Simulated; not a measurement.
# SnTe3: further runs on a relaxed guess, part 2 of 4

This session takes a relaxed cell of SnTe3 and sets out to see whether it has a gap, which orbitals make up the states near it and how charge is shared, tighten the relaxation, compute its phonons and get its elastic tensor.

DFT PBE, scalar-relativistic, plane waves, PAW. Earlier steps stand in the parts before.

## 4. Tight relaxation for the response runs, on the response runs' mesh and smearing

input.yaml reads:

```yaml
crystal:
  lattice:
    - [6.0410829792, 0.0, 0.0]
    - [-3.0205414896, 5.2317313264, 0.0]
    - [0.0, 0.0, 4.3021773323]
  atoms:
    - { symbol: Sn, position: [0.0, 0.0, 0.5] }
    - { symbol: Te, position: [0.5976468049, 0.0, 0.0] }
    - { symbol: Te, position: [0.0, 0.5976468049, 0.0] }
    - { symbol: Te, position: [0.4023531951, 0.4023531951, 0.0] }
basis:
  ecutwfc: 420
kpoints:
  mp_grid: { grid: [12, 12, 10] }
hamiltonian:
  xc: pbe
scf:
  occupations: { method: fermi_dirac, width: 0.15 }
output:
  forces: true
  stress: true
  eigenvalues: true
relax:
  adjacent_minimum: "off"
  f_tol: 0.001
  max_steps: 60
  cell: { stress_tol: 0.01 }
```

Run with:

```console
dft run input.yaml --threads 1 --pin off --max-ram 2560MiB --backend cpu --events-out ev --progress --plain --runs-dir out
```

Standard output:

```text
Warning: RAYON_NUM_THREADS=1 ignored (pool sized by the plan → 1); use --threads N
band count auto-derived: 39 (N_el = 62.0; filled up to band 31; 38 by the electrons, moments and atoms)
Engine: dft, x86_64-unknown-linux-gnu
Pseudopotentials: kind: paw
Pseudopotential: Sn, paw, valence charge 14, recommended cutoff 420 eV (normal), Sn.paw
Pseudopotential: Te, paw, valence charge 16, recommended cutoff 420 eV (normal), Te.paw
Functional definition: PBE
  parameter kappa = 0.804
  parameter beta = 0.06672455060314922
  exchange = pbe_x(kappa = kappa, mu = beta*pi^2/3)
  correlation = pbe_c(beta = beta)
Crystal: 4 atoms, lattice volume = 135.972 Å³
Basis set: ecut = 420 eV, 2685 PW (Γ), exchange–correlation on 90×90×60 points (8 copies of the dense FFT grid, shifted against one another)
Bands: 39, of which v1, the nominal top of the filled ones, is band 31 counted from 1 (30 counted from 0)
Symmetry: 12 space group operations
Space group: P-62m (ITA 189), of the structure as read, at distance tolerance 5.1e-5 Å
k-points: 114 of 1440 (time reversal used)
Non-local potential: Sn, projectors of the file, l = 0: 2, l = 1: 2, l = 2: 2, l = 3: 2
Non-local potential: Te, projectors of the file, l = 0: 2, l = 1: 2, l = 2: 2, l = 3: 2
PAW form: soft (Blöchl's): semilocal exchange-correlation on the pseudo side does not see the compensation charge
PAW one-centre angular grid: Sn, 590 points (default); XC on 64 Gauss nodes
PAW one-centre angular grid: Te, 590 points (default); XC on 64 Gauss nodes
Initial density: superposition of atomic densities (neutral atoms: chi_scale 0, normalization atom), corrected by the library's trained network
Initial wavefunctions: pseudopotential atomic-orbital guess
Functional: x = pbe(κ = 0.804, μ = 0.2195149727645171), c = pbe(β = 0.06672455060314922)
SCF iter   1: F=—  HF=-26963.968814 eV  |F-HF|=—  |Δ(HF+E_count)|=         —  Δρ=1.63e-3  dr2=3.39e-3  ethr=1.77e-3  ⟨swp⟩=8.9  Hψ=20380  notcnv=0
preconditioner: auto → LDOS  [metal: Δε(μ)=0.006 eV  Ē_g=8.723 eV  σ=0.150 eV  W_gap=0.01  n_scr=26 (ndim 8)  ℏωp=14.9 eV  f_vac=0.047  D(μ)=2.27/eV (n_scr^D=8)  β→1.0]
SCF iter   2: F=—  HF=-26963.968432 eV  |F-HF|=—  |Δ(HF+E_count)|=   3.83e-4  Δρ=6.94e-4  dr2=5.92e-4  ethr=5.47e-6  ⟨swp⟩=2.2  Hψ=8959  notcnv=0
SCF iter   3: F=—  HF=-26963.968226 eV  |F-HF|=—  |Δ(HF+E_count)|=   2.06e-4  Δρ=1.89e-4  dr2=3.30e-5  ethr=9.55e-7  ⟨swp⟩=2.0  Hψ=8022  notcnv=0
SCF iter   4: F=—  HF=-26963.968205 eV  |F-HF|=—  |Δ(HF+E_count)|=   2.02e-5  Δρ=4.68e-5  dr2=2.77e-6  ethr=5.33e-8  ⟨swp⟩=2.0  Hψ=8076  notcnv=0
SCF iter   5: F=—  HF=-26963.968205 eV  |F-HF|=—  |Δ(HF+E_count)|=   1.37e-8  Δρ=1.25e-5  dr2=1.68e-7  ethr=4.47e-9  ⟨swp⟩=2.0  Hψ=6387  notcnv=0
SCF iter   6: F=-26963.968205 eV  HF=-26963.968205 eV  |F-HF|=3.09e-9  |Δ(HF+E_count)|=   1.53e-8  Δρ=2.73e-6  dr2=7.85e-9  ethr=1.61e-10  ⟨swp⟩=7.4  Hψ=19014  notcnv=0
SCF 1 converged in 6 iterations: F = -26963.968205 eV  dr2 = 7.85e-9
relax step   1: F+E_penalty+E_count = -26963.96820531 eV  Δ(F+E_penalty+E_count) = +0.000e0 eV  max|allowed force component| = 2.081e-2 eV/Å  Δτ_max = 0.0000 Å  P = +0.069 GPa  Ω = 135.972 Å³  (6 SCF iters, dr2 threshold 1.00e-7 eV, accepted)
Crystal: 4 atoms, lattice volume = 136.113 Å³
Basis set: ecut = 420 eV, 2697 PW (Γ), exchange–correlation on 90×90×60 points (8 copies of the dense FFT grid, shifted against one another)
Initial density: handed on by an earlier stage of this run
Initial wavefunctions: those handed on with the density
iter 1 solved again at ethr=2.35e-7 eV; its pass at ethr=3.10e-3 eV (dr2=1.46e-4 eV) is discarded
SCF iter   1: F=—  HF=-26963.969070 eV  |F-HF|=—  |Δ(HF+E_count)|=         —  Δρ=1.89e-4  dr2=6.56e-5  ethr=2.35e-7  ⟨swp⟩=3.0  Hψ=23208  notcnv=0
preconditioner: auto → LDOS  [metal: Δε(μ)=0.009 eV  Ē_g=8.711 eV  σ=0.150 eV  W_gap=0.01  n_scr=26 (ndim 8)  ℏωp=14.9 eV  f_vac=0.047  D(μ)=2.33/eV (n_scr^D=8)  β→1.0]
SCF iter   2: F=—  HF=-26963.969039 eV  |F-HF|=—  |Δ(HF+E_count)|=   3.14e-5  Δρ=6.67e-5  dr2=6.40e-6  ethr=1.06e-7  ⟨swp⟩=2.9  Hψ=8306  notcnv=0
SCF iter   3: F=—  HF=-26963.969038 eV  |F-HF|=—  |Δ(HF+E_count)|=   1.25e-6  Δρ=4.04e-5  dr2=2.34e-6  ethr=1.03e-8  ⟨swp⟩=2.0  Hψ=8030  notcnv=0
SCF iter   4: F=—  HF=-26963.969037 eV  |F-HF|=—  |Δ(HF+E_count)|=   8.42e-7  Δρ=1.18e-5  dr2=2.04e-7  ethr=3.78e-9  ⟨swp⟩=2.0  Hψ=7808  notcnv=0
SCF iter   5: F=-26963.969037 eV  HF=-26963.969037 eV  |F-HF|=8.95e-9  |Δ(HF+E_count)|=   7.73e-8  Δρ=3.04e-6  dr2=1.26e-8  ethr=1.37e-10  ⟨swp⟩=6.6  Hψ=18027  notcnv=0
SCF 2 converged in 5 iterations: F = -26963.969037 eV  dr2 = 1.26e-8
relax step   2: F+E_penalty+E_count = -26963.96903657 eV  Δ(F+E_penalty+E_count) = -8.313e-4 eV  max|allowed force component| = 9.428e-4 eV/Å  Δτ_max = 0.0033 Å  P = -0.062 GPa  Ω = 136.113 Å³  energy of the carried Pulay correction = -2.175e-5 eV  (5 SCF iters, dr2 threshold 8.51e-8 eV, accepted)
Crystal: 4 atoms, lattice volume = 135.564 Å³
iter 1 solved again at ethr=2.17e-7 eV; its pass at ethr=3.10e-3 eV (dr2=1.34e-4 eV) is discarded
SCF iter   1: F=—  HF=-26963.969423 eV  |F-HF|=—  |Δ(HF+E_count)|=         —  Δρ=1.65e-4  dr2=7.01e-5  ethr=2.17e-7  ⟨swp⟩=3.0  Hψ=22770  notcnv=0
preconditioner: auto → LDOS  [metal: Δε(μ)=0.021 eV  Ē_g=8.720 eV  σ=0.150 eV  W_gap=0.03  n_scr=26 (ndim 8)  ℏωp=15.0 eV  f_vac=0.045  D(μ)=2.35/eV (n_scr^D=8)  β→1.0]
SCF iter   2: F=—  HF=-26963.969390 eV  |F-HF|=—  |Δ(HF+E_count)|=   3.35e-5  Δρ=3.47e-5  dr2=1.50e-6  ethr=1.13e-7  ⟨swp⟩=2.0  Hψ=5327  notcnv=0
SCF iter   3: F=—  HF=-26963.969386 eV  |F-HF|=—  |Δ(HF+E_count)|=   3.93e-6  Δρ=1.33e-5  dr2=2.12e-7  ethr=6.57e-11  ⟨swp⟩=9.3  Hψ=23775  notcnv=0
SCF iter   4: F=-26963.969386 eV  HF=-26963.969386 eV  |F-HF|=8.99e-9  |Δ(HF+E_count)|=   8.76e-8  Δρ=3.32e-6  dr2=1.91e-8  ethr=6.57e-11  ⟨swp⟩=5.4  Hψ=16054  notcnv=0
SCF 3 converged in 4 iterations: F = -26963.969386 eV  dr2 = 1.91e-8
relax step   3: F+E_penalty+E_count = -26963.96938561 eV  Δ(F+E_penalty+E_count) = -3.490e-4 eV  max|allowed force component| = 6.132e-3 eV/Å  Δτ_max = 0.0005 Å  P = +0.014 GPa  Ω = 135.564 Å³  energy of the carried Pulay correction = +6.272e-5 eV  (4 SCF iters, dr2 threshold 4.08e-8 eV, accepted)
Crystal: 4 atoms, lattice volume = 135.557 Å³
Basis set: ecut = 420 eV, 2661 PW (Γ), exchange–correlation on 90×90×60 points (8 copies of the dense FFT grid, shifted against one another)
iter 1 solved again at ethr=2.73e-8 eV; its pass at ethr=3.10e-3 eV (dr2=1.70e-5 eV) is discarded
SCF iter   1: F=—  HF=-26963.969420 eV  |F-HF|=—  |Δ(HF+E_count)|=         —  Δρ=7.79e-5  dr2=1.37e-5  ethr=2.73e-8  ⟨swp⟩=3.0  Hψ=22809  notcnv=0
preconditioner: auto → LDOS  [metal: Δε(μ)=0.025 eV  Ē_g=8.718 eV  σ=0.150 eV  W_gap=0.04  n_scr=32 (ndim 8)  ℏωp=15.0 eV  f_vac=0.045  D(μ)=2.34/eV (n_scr^D=8)  β→1.0]
SCF iter   2: F=—  HF=-26963.969401 eV  |F-HF|=—  |Δ(HF+E_count)|=   1.93e-5  Δρ=2.28e-5  dr2=5.27e-7  ethr=2.21e-8  ⟨swp⟩=2.5  Hψ=6989  notcnv=0
SCF iter   3: F=—  HF=-26963.969398 eV  |F-HF|=—  |Δ(HF+E_count)|=   2.72e-6  Δρ=1.35e-5  dr2=2.43e-7  ethr=8.50e-10  ⟨swp⟩=2.0  Hψ=8078  notcnv=0
SCF iter   4: F=—  HF=-26963.969398 eV  |F-HF|=—  |Δ(HF+E_count)|=   9.54e-8  Δρ=3.33e-6  dr2=1.53e-8  ethr=3.92e-10  ⟨swp⟩=2.0  Hψ=7964  notcnv=0
SCF iter   5: F=-26963.969398 eV  HF=-26963.969398 eV  |F-HF|=9.93e-10  |Δ(HF+E_count)|=   4.73e-9  Δρ=1.01e-6  dr2=1.40e-9  ethr=3.79e-12  ⟨swp⟩=6.4  Hψ=18070  notcnv=0
SCF 4 converged in 5 iterations: F = -26963.969398 eV  dr2 = 1.40e-9
relax step   4: F+E_penalty+E_count = -26963.96939826 eV  Δ(F+E_penalty+E_count) = -1.265e-5 eV  max|allowed force component| = 3.644e-3 eV/Å  Δτ_max = 0.0034 Å  P = -0.018 GPa  Ω = 135.557 Å³  energy of the carried Pulay correction = +6.380e-5 eV  (5 SCF iters, dr2 threshold 2.35e-9 eV, accepted)
Crystal: 4 atoms, lattice volume = 135.547 Å³
iter 1 solved again at ethr=4.94e-9 eV; its pass at ethr=3.10e-3 eV (dr2=3.06e-6 eV) is discarded
SCF iter   1: F=—  HF=-26963.969432 eV  |F-HF|=—  |Δ(HF+E_count)|=         —  Δρ=3.07e-5  dr2=2.24e-6  ethr=4.94e-9  ⟨swp⟩=3.0  Hψ=22624  notcnv=0
preconditioner: auto → LDOS  [metal: Δε(μ)=0.026 eV  Ē_g=8.720 eV  σ=0.150 eV  W_gap=0.04  n_scr=32 (ndim 8)  ℏωp=15.0 eV  f_vac=0.045  D(μ)=2.34/eV (n_scr^D=8)  β→1.0]
SCF iter   2: F=—  HF=-26963.969412 eV  |F-HF|=—  |Δ(HF+E_count)|=   2.04e-5  Δρ=7.88e-6  dr2=6.33e-8  ethr=3.61e-9  ⟨swp⟩=2.0  Hψ=5396  notcnv=0
SCF iter   3: F=—  HF=-26963.969412 eV  |F-HF|=—  |Δ(HF+E_count)|=   1.20e-8  Δρ=3.45e-6  dr2=1.49e-8  ethr=1.02e-10  ⟨swp⟩=2.0  Hψ=8089  notcnv=0
SCF iter   4: F=-26963.969412 eV  HF=-26963.969412 eV  |F-HF|=6.91e-10  |Δ(HF+E_count)|=   6.19e-9  Δρ=8.23e-7  dr2=1.15e-9  ethr=2.32e-12  ⟨swp⟩=5.0  Hψ=21040  notcnv=0
SCF 5 converged in 4 iterations: F = -26963.969412 eV  dr2 = 1.15e-9
relax step   5: F+E_penalty+E_count = -26963.96941188 eV  Δ(F+E_penalty+E_count) = -1.362e-5 eV  max|allowed force component| = 2.798e-5 eV/Å  Δτ_max = 0.0013 Å  P = -0.000 GPa  Ω = 135.547 Å³  energy of the carried Pulay correction = +6.541e-5 eV  (4 SCF iters, dr2 threshold 1.44e-9 eV, accepted)
Initial wavefunctions: pseudopotential atomic-orbital guess (no wavefunctions were taken with the density)
iter 1 solved again at ethr=3.32e-7 eV; its pass at ethr=3.10e-3 eV (dr2=2.06e-4 eV) is discarded
SCF iter   1: F=—  HF=-26963.969128 eV  |F-HF|=—  |Δ(HF+E_count)|=         —  Δρ=9.03e-5  dr2=2.41e-7  ethr=3.32e-7  ⟨swp⟩=3.0  Hψ=31402  notcnv=0
eigensolver tolerance schedule: the retry pair's looser diagonalisation over-reported the residual by 851.94 of it (diagonalisation noise at 0.10 of the residual, at the tolerance the schedule requests for it); recorded, not acted on — ethr = c·dr2/N_el stays at c = 1.0e-1
SCF iter   2: F=—  HF=-26963.969361 eV  |F-HF|=—  |Δ(HF+E_count)|=   2.33e-4  Δρ=1.21e-6  dr2=5.32e-9  ethr=3.89e-10  ⟨swp⟩=2.7  Hψ=8445  notcnv=0
SCF iter   3: F=—  HF=-26963.969361 eV  |F-HF|=—  |Δ(HF+E_count)|=   1.75e-9  Δρ=6.89e-7  dr2=6.49e-10  ethr=8.59e-12  ⟨swp⟩=2.6  Hψ=8898  notcnv=0
SCF iter   4: F=—  HF=-26963.969361 eV  |F-HF|=—  |Δ(HF+E_count)|=  9.09e-11  Δρ=2.64e-7  dr2=1.04e-10  ethr=1.05e-12  ⟨swp⟩=2.0  Hψ=8033  notcnv=0
SCF iter   5: F=—  HF=-26963.969361 eV  |F-HF|=—  |Δ(HF+E_count)|=  2.18e-11  Δρ=7.89e-8  dr2=1.12e-11  ethr=1.00e-12  ⟨swp⟩=1.0  Hψ=4446  notcnv=0
SCF iter   6: F=-26963.969361 eV  HF=-26963.969361 eV  |F-HF|=0.00e0  |Δ(HF+E_count)|=  1.09e-11  Δρ=1.66e-8  dr2=6.16e-13  ethr=1.00e-12  ⟨swp⟩=7.8  Hψ=21276  notcnv=0
SCF 6 converged in 6 iterations: F = -26963.969361 eV  dr2 = 6.16e-13
relax step   6: F+E_penalty+E_count = -26963.96936115 eV  Δ(F+E_penalty+E_count) = +5.073e-5 eV  max|allowed force component| = 4.721e-5 eV/Å  Δτ_max = 0.0000 Å  P = -0.000 GPa  Ω = 135.547 Å³  stress off target by 1.60e-3 GPa  SCF on the basis re-selected at this cell (its energy is not comparable with the rows above)  (6 SCF iters)
basis re-selected at this cell: Δ(F+E_penalty+E_count) = +5.073e-5 eV, ΔP = -0.000 GPa vs the last step (what re-selecting the basis moved, of the pressure what is left beyond the Pulay correction that the steps carried, after the strain that the cell walked since its last selection, with what the two solves' SCF thresholds leave and, on support functions, any second-order correction that the steps lacked; it is no measure of the basis error at this ecutwfc). This SCF's stress stands 1.60e-3 GPa from its target on what of the cell is left free (relax.cell.stress_tol is 1.00e-2 GPa) and its largest allowed force component is 4.72e-5 eV/Å (relax.f_tol is 1.00e-3 eV/Å): within both
SCF converged after 6 iterations
Free energy (F): -26963.969361 eV
Harris-Foulkes:  -26963.969361 eV  (|F-HF|=0.00e0)
Internal energy: -26963.796562 eV  (E = F + TS)
E sigma→0 (E₀):  -26963.882962 eV
Entropy (-TS):   -0.172799 eV (-43.200 meV/atom)
Fermi energy:    8.436496 eV
--- Per-component energies (eV) ---
  E_band       = -916.345785
  E_kinetic    = 724.488232
  E_local      = -4908.143447  (includes V_loc(G=0)·N_el)
  E_nonlocal   = -964.222600
  E_hartree    = 3063.739893
  E_xc         = -754.705799
  E_vxc        = -406.972405  (∫ρ·V_xc dr)
  E_paw        = -18119.454763  (= ΣΔE_a)
  E_vpaw       = -1488.974864  (= ΣTr[D̂ρ^β])
  E_aug_tail   = -0.000530  (compensation charges beyond the density's cutoff)
  E_ewald      = -6005.497548
  E_smearing   = -0.172799  (= −TS)
  E_closure    = -0.000000  (closes the sum)
  Σ components = -26963.969361   (vs F -26963.969361, Δ=0.00e0)
--- Forces (eV/Å), atoms counted from 1 ---
  atom   1  Sn    -0.00000000    -0.00000000     0.00000000
  atom   2  Te    -0.00004721    -0.00000000     0.00000000
  atom   3  Te     0.00002361    -0.00004089     0.00000000
  atom   4  Te     0.00002361     0.00004089     0.00000000
  max |Σ_I F_I| component: 2.18e-17 eV/Å
--- Stress (GPa, compression-positive) ---
        0.000360       0.000000       0.000000
        0.000000       0.000360       0.000000
       -0.000000       0.000000      -0.001604
  P = ⅓ Tr σ = -0.0003 GPa (-0.003 kbar)
--- Band table (eV; the first three rows and the last of 114) ---
  k-point 0: bands = ["-28.6139", "-28.6139", "-28.6084", "-28.5867", "-28.5867", "-28.5777", "-28.5145", "-28.4994", "-28.4994", "-28.4446", "-28.4446", "-28.4405", "-28.4385", "-28.4203", "-28.4203", "-13.2645", "-13.2645", "-13.2294", "-13.2294", "-13.2232", "-4.4833", "-1.5750", "-1.5750", "1.7359", "3.3198", "4.1045", "4.1045", "5.7633", "8.5282", "8.5282", "8.7417", "10.6092", "10.6092", "11.2650", "11.5704", "11.5704", "12.5943", "15.2675", "15.2675"]
  k-point 1: bands = ["-28.6139", "-28.6139", "-28.6083", "-28.5867", "-28.5867", "-28.5777", "-28.5145", "-28.4995", "-28.4995", "-28.4446", "-28.4446", "-28.4405", "-28.4384", "-28.4201", "-28.4201", "-13.2644", "-13.2644", "-13.2300", "-13.2300", "-13.2219", "-4.4494", "-1.5500", "-1.5500", "1.7021", "3.3421", "4.1564", "4.1564", "5.5303", "8.1992", "8.1992", "8.7642", "10.6342", "10.6342", "11.1557", "11.4646", "11.4646", "12.9850", "14.6579", "15.1422"]
  k-point 2: bands = ["-28.6139", "-28.6139", "-28.6083", "-28.5866", "-28.5866", "-28.5777", "-28.5146", "-28.4995", "-28.4995", "-28.4446", "-28.4446", "-28.4406", "-28.4380", "-28.4198", "-28.4198", "-13.2642", "-13.2642", "-13.2316", "-13.2316", "-13.2183", "-4.3569", "-1.4827", "-1.4827", "1.5826", "3.4020", "4.3036", "4.3036", "5.1619", "7.5160", "7.5160", "8.3024", "10.4760", "10.4760", "11.2441", "11.2441", "11.6161", "13.6290", "13.6813", "15.7170"]
  k-point 113: bands = ["-28.6215", "-28.6215", "-28.6005", "-28.5994", "-28.5713", "-28.5713", "-28.5074", "-28.5074", "-28.4990", "-28.4458", "-28.4426", "-28.4426", "-28.4283", "-28.4283", "-28.4195", "-13.2634", "-13.2634", "-13.2363", "-13.2363", "-13.2089", "-2.8999", "-2.8999", "-1.8458", "1.4498", "4.6087", "4.6851", "4.6851", "5.1475", "5.1475", "8.0136", "9.1115", "9.1115", "9.3240", "10.6092", "10.6092", "11.4343", "14.3082", "14.3082", "14.5217"]
--- Relaxed structure (5 steps of the walk, 5 accepted, 1 SCFs on fresh bases) ---
  F+E_penalty+E_count = -26963.96936115 eV   max|allowed force component| = 4.721e-5 eV/Å   (the final SCF, on the basis selected at the relaxed cell)
  cell:  # Å, volume = 135.5467 Å³
    - [6.05976754951125, -3.457340022866896e-19, 6.897776559284078e-19]
    - [-3.029883774755625, 5.247912638905318, -3.448888279642024e-19]
    - [4.912274514135222e-19, 1.2353381702239705e-33, 4.262323552232332]
  atoms:
    - { symbol: Sn, position: [1.6236795497315473e-20, 4.144716556903228e-20, 0.5] }
    - { symbol: Te, position: [0.597756679127646, 4.144716556903114e-20, -2.8548369432350822e-21] }
    - { symbol: Te, position: [3.805170485699943e-39, 0.597756679127646, 1.4274184716172703e-21] }
    - { symbol: Te, position: [0.40224332087235404, 0.40224332087235404, 1.4274184716169573e-21] }
```

It took 2.3 min on 1 thread of Intel Xeon 6975P-C (Granite Rapids), shared host; peak memory 0.74 GiB.

Relaxation path:

```
step  energy from step 1 (eV/cell)  largest force component (eV/Å)  pressure (GPa)  volume (Å³)
   1                        0.0000                          0.0208            0.07       135.97
   2                       -0.0008                          0.0009           -0.06       136.11
   3                       -0.0012                          0.0061            0.01       135.56
   4                       -0.0012                          0.0036           -0.02       135.56
   5                       -0.0012                          0.0000            0.00       135.55
   6                       -0.0012                          0.0000            0.00       135.55
```

Step 1 is the start. Step 6 repeats the geometry before it on a plane-wave basis chosen anew for that cell, so its energy need not be comparable with the rows above.

|  | before | after | change |
| --- | --- | --- | --- |
| a (Å) | 6.041 | 6.060 | +0.3 % |
| b (Å) | 6.041 | 6.060 | +0.3 % |
| c (Å) | 4.302 | 4.262 | -0.9 % |
| volume (Å³/atom) | 33.99 | 33.89 | -0.3 % |
| shortest distance (Å) | 3.189 | 3.199 | +0.3 % |
| space group (0.01 Å) | P-62m | P-62m | same |

The run keeps the 12 symmetry operations of the start, so it could not have lowered the symmetry.

(Part 2 of 4 ends here.)
